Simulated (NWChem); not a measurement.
Basis-set convergence for C₂HF₃

```xyz
6

F     -0.7679     1.7245     0.0000
C      0.3096     0.9357     0.0000
C      0.1931    -0.3914     0.0000
F     -0.9446    -1.0488     0.0000
F      1.2354    -1.1982     0.0000
H      1.2784     1.4361     0.0000
```
Charge 0, spin multiplicity 1.

Everything below was run with NWChem. All single points use one geometry, from B3LYP/def2-SVP, a minimum by its harmonic frequencies.

Quantity: dipole moment at the level PBE.

The Pople sets run with spherical d functions. The structure started from a generated list of species.

| basis | functions | dipole moment (D) |
|---|---|---|
| STO-3G | 26 | (withheld) |
| 6-31G* | 72 | 0.97 |
| cc-pVDZ | 75 | 0.95 |
| pcseg-1 | 75 | 1.12 |
| 6-31+G* | 92 | (withheld) |
| def2-SVPD | 117 | (withheld) |
| aug-cc-pVDZ | 124 | 1.12 |
| aug-pcseg-1 | 124 | 1.13 |
| pcseg-2 | 164 | 1.14 |
| def2-TZVPP | 169 | 1.09 |

Problem. What belongs in the gaps?

Solution. 
- STO-3G, dipole moment (D): 0.39
- 6-31+G*, dipole moment (D): 1.23
- def2-SVPD, dipole moment (D): 1.16
